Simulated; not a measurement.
Predict the output of the script below (the Python package of the program (0.2.0)).

The script, `field_ch3bbrn.py`:
```python
'''Response of CH3BBrN to a pair of distant point charges.'''

import dft as az
from ase import Atoms
import numpy as np

atoms = Atoms(['Br', 'B', 'C', 'N', 'H', 'H', 'H'], positions=[
    [0.1546, -2.0323, 2.0052],
    [-0.1171, -0.5002, 0.6784],
    [0.4017, 0.5974, -0.2985],
    [-0.8959, 0.367, -0.3272],
    [0.9885, 0.206, -1.1884],
    [0.6927, 1.5729, 0.2036],
    [-1.1632, -0.2789, -1.1188],
])
mol = az.Crystal.molecule_from_ase(atoms)

job = (
    mol.calculation()
    .basis(gaussian='def2-SVPD')  # atom-centred Gaussian functions
    .functional('b3lyp')
    .forces()
)
# charges +q and -q at -R and +R make a nearly even field 2 k q / R^2 at the centre
centre = np.mean([site.position_ang for site in mol.cartesian_sites], axis=0)
field = 2 * 14.399645 * 2.0 / 30.0 ** 2


def dipole(axis, sign):
    arm = 30.0 * np.eye(3)[axis]
    pair = [{'charge': sign * 2.0, 'position_ang': (centre - arm).tolist()}, {'charge': -sign * 2.0, 'position_ang': (centre + arm).tolist()}]
    deck = job.input().set(az.key.basis.gaussian.point_charges, pair)
    return np.array(az.Session.from_dict(deck).plan().execute().report['charge_distribution']['dipole_moment_e_ang'])


print(f'field {field:.4f} V/A')
alpha = np.array([(dipole(axis, 1) - dipole(axis, -1)) / (2 * field) * 14.399645 for axis in range(3)])
print('polarisability tensor (A^3)')
print(np.array2string(alpha, precision=3, suppress_small=True))
print(f'mean {np.trace(alpha) / 3:.3f} A^3 = {np.trace(alpha) / 3 / 0.14818471:.2f} bohr^3')
```

```console
$ python field_ch3bbrn.py
field 0.0640 V/A
polarisability tensor (A^3)
[[ 7.2   -0.086  0.404]
 [-0.081  9.554 -2.44 ]
 [ 0.404 -2.439  9.282]]
mean 8.678 A^3 = 58.56 bohr^3
```

The geometry is a force-field or estimated start, not a minimum of this method, and the basis set is short of its limit. The field of two point charges is only nearly even. b3lyp holds the VWN-RPA fit, as in Gaussian; the form of ORCA and Turbomole is b3lyp5. Run time: 36 s on 1 thread of Arm Neoverse V2, on a shared host, peak memory 0.35 GiB.
